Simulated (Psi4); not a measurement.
# SCAN/aug-cc-pVDZ (sweep point 4) run of CHClFGeN (SMILES N#[C][GeH]([F])[Cl])

What is the vertical ionisation energy of CHClFGeN at SCAN/aug-cc-pVDZ (sweep point 4)? 

The results are computed with Psi4 1.11.

4 further runs of the same task are left out: 4 set aside as unsound or not needed.

## Step 1: Starting point

CHClFGeN: 6 atoms, total charge 0, spin state singlet. SMILES: `N#[C][GeH]([F])[Cl]`. Geometry: relaxed at PBE0-D4/def2-TZVP.

Bond lengths: N1–C2 1.151 Å, C2–Ge3 1.913 Å, Ge3–F4 1.718 Å, Ge3–Cl5 2.113 Å, Ge3–H6 1.520 Å. Angles: N1–C2–Ge3 178.0°, C2–Ge3–F4 105.5°, C2–Ge3–Cl5 108.2°, F4–Ge3–Cl5 107.8°, C2–Ge3–H6 113.0°, F4–Ge3–H6 109.5°, Cl5–Ge3–H6 112.5°.

## Step 2: A single-point energy at SCAN/aug-cc-pVDZ (sweep point 4)

Input file input.inp:

```
memory 1600 mb

molecule {
  0 1
  N     -1.036900    -2.307000     0.030700
  C     -0.544000    -1.267300     0.040100
  Ge     0.237100     0.477900     0.107700
  F      1.896000     0.253800    -0.276600
  Cl    -0.627600     1.648100    -1.423900
  H      0.117300     1.130400     1.475800
  symmetry c1
}

set globals {
  basis                aug-cc-pVDZ
  puream               true
  scf_type             pk
  dft_radial_points    50
  dft_spherical_points 194
}

energy("scan")
print_variables()
```

On the command line:

```console
$ psi4 -n 1 input.inp input.out
```

input.out:

```text
[...]
  Running in c1 symmetry.
[...]
  Nuclear repulsion =  429.988124813703280
[...]
  Multiplicity = 1
[...]
  Nalpha       = 36
  Nbeta        = 36
[...]
    Number of basis functions: 141
[...]
   @RKS iter   1: -2729.88619852500688   -2.82069e+00   9.73116e-03 ADIIS/DIIS
[...]
   @RKS iter  10: -2730.68143795706919   -1.11591e-07   4.57447e-07 DIIS
[...]
    Orbital Energies [Eh]
    ---------------------
    Doubly Occupied:
       1A   -398.168193     2A   -101.334177     3A    -49.908878
       4A    -44.374009     5A    -44.373627     6A    -44.372850
       7A    -24.555113     8A    -14.207979     9A    -10.120414
      10A     -9.387267    11A     -7.128665    12A     -7.124138
      13A     -7.124014    14A     -6.278259    15A     -4.430571
      16A     -4.429445    17A     -4.426198    18A     -1.263364
      19A     -1.248361    20A     -1.245311    21A     -1.243583
      22A     -1.243214    23A     -1.145678    24A     -0.910061
      25A     -0.829058    26A     -0.610641    27A     -0.483508
      28A     -0.446881    29A     -0.434071    30A     -0.395897
      31A     -0.379516    32A     -0.359030    33A     -0.352675
      34A     -0.350789    35A     -0.336983    36A     -0.329608
[...]
  @RKS Final Energy: -2730.68143795706919
   => Energetics <=
    Nuclear Repulsion Energy =            429.9881248137032799
    One-Electron Energy =               -4649.1948256962505184
    Two-Electron Energy =                1619.0582084370014400
    DFT Exchange-Correlation Energy =    -130.5329455115237636
    Empirical Dispersion Energy =           0.0000000000000000
    VV10 Nonlocal Energy =                  0.0000000000000000
    Total Energy =                      -2730.6814379570691926
[...]
 Multipole Moments:
 ------------------------------------------------------------------------------------
     Multipole            Electronic (a.u.)      Nuclear  (a.u.)        Total (a.u.)
 ------------------------------------------------------------------------------------
 L = 1.  Multiply by 2.5417464519 to convert [e a0] to [Debye]
 Dipole X            :          2.6077404           -2.6142108           -0.0064705
 Dipole Y            :          2.7498916           -1.7438517            1.0060399
 Dipole Z            :          1.6105999           -1.0327595            0.5778404
 Magnitude           :                                                    1.1601972
[...]
```

Wall time 83 s (1 thread of Intel Xeon Platinum 8259CL at 2.50GHz (Skylake/Cascade Lake), shared host); peak memory 1.3 GiB.

## Step 3: The doublet cation, same level

Input file calc.inp:

```
memory 1600 MB

molecule mol {
  1 2
  N     -1.036900    -2.307000     0.030700
  C     -0.544000    -1.267300     0.040100
  Ge     0.237100     0.477900     0.107700
  F      1.896000     0.253800    -0.276600
  Cl    -0.627600     1.648100    -1.423900
  H      0.117300     1.130400     1.475800
  symmetry c1
}

set {
  basis aug-cc-pVDZ
  reference uks
  puream true
  scf_type pk
  dft_radial_points 50
  dft_spherical_points 194
  maxiter 100
}

energy("scan")
```

On the command line:

```console
$ psi4 calc.inp calc.out -n 1
```

calc.out:

```text
[...]
  Running in c1 symmetry.
[...]
  Nuclear repulsion =  429.988124813703280
[...]
  Multiplicity = 2
[...]
  Nalpha       = 36
  Nbeta        = 35
[...]
    Number of basis functions: 141
[...]
   @UKS iter   1: -2729.32228007486583   -2.25677e+00   1.00816e-02 DIIS/ADIIS
[...]
   @UKS iter  22: -2730.24142492823103   -3.37327e-08   3.98259e-07 DIIS
[...]
   @S^2 Observed:                7.552747028E-01
[...]
    Orbital Energies [Eh]
    ---------------------
    Alpha Occupied:
       1A   -398.394310     2A   -101.614182     3A    -50.135081
       4A    -44.600271     5A    -44.599672     6A    -44.599133
       7A    -24.759746     8A    -14.459957     9A    -10.359197
      10A     -9.667479    11A     -7.412208    12A     -7.403829
      13A     -7.398910    14A     -6.503579    15A     -4.655922
      16A     -4.654121    17A     -4.651969    18A     -1.484466
      19A     -1.473810    20A     -1.471632    21A     -1.468506
      22A     -1.468010    23A     -1.348199    24A     -1.142128
      25A     -1.090515    26A     -0.836164    27A     -0.706031
      28A     -0.660828    29A     -0.655749    30A     -0.614093
      31A     -0.603055    32A     -0.591081    33A     -0.582400
      34A     -0.578503    35A     -0.572198    36A     -0.569556
[...]
  @UKS Final Energy: -2730.24142492823103
   => Energetics <=
    Nuclear Repulsion Energy =            429.9881248137032799
    One-Electron Energy =               -4632.4798982962784066
    Two-Electron Energy =                1602.4063734056721842
    DFT Exchange-Correlation Energy =    -130.1560248513281124
    Empirical Dispersion Energy =           0.0000000000000000
    VV10 Nonlocal Energy =                  0.0000000000000000
    Total Energy =                      -2730.2414249282310266
[...]
 Multipole Moments:
 ------------------------------------------------------------------------------------
     Multipole            Electronic (a.u.)      Nuclear  (a.u.)        Total (a.u.)
 ------------------------------------------------------------------------------------
 L = 1.  Multiply by 2.5417464519 to convert [e a0] to [Debye]
 Dipole X            :          1.7534775           -2.6142108           -0.8607333
 Dipole Y            :          2.4808400           -1.7438517            0.7369882
 Dipole Z            :          1.3997690           -1.0327595            0.3670095
 Magnitude           :                                                    1.1910959
[...]
```

It took 1.7 min on 1 thread of Intel Xeon Platinum 8259CL at 2.50GHz (Skylake/Cascade Lake), shared host; peak memory 1.3 GiB.

## Step 4: Summary of results

Level: SCAN/aug-cc-pVDZ (sweep point 4).

| quantity | value |
| --- | --- |
| singlet CHClFGeN: total energy | -2730.68144 Eh |
| singlet CHClFGeN: dipole moment | 2.95 D |
| singlet CHClFGeN: HOMO energy | -8.97 eV |
| singlet CHClFGeN: LUMO energy | -2.35 eV |
| singlet CHClFGeN: HOMO–LUMO gap | 6.62 eV |
| doublet cation: total energy | -2730.24142 Eh |
| doublet cation: HOMO energy (highest over α and β) | -15.34 eV |
| doublet cation: LUMO energy (lowest over α and β) | -14.86 eV |
| doublet cation: ⟨S²⟩ | 0.755 |
| vertical ionisation energy (to the doublet cation) | 11.973 eV |

What this shows: Removing an electron at fixed nuclei costs 11.97 eV (1155 kJ/mol). −ε(HOMO) before ionisation, 8.97 eV, is 3.00 eV below this ionisation energy.
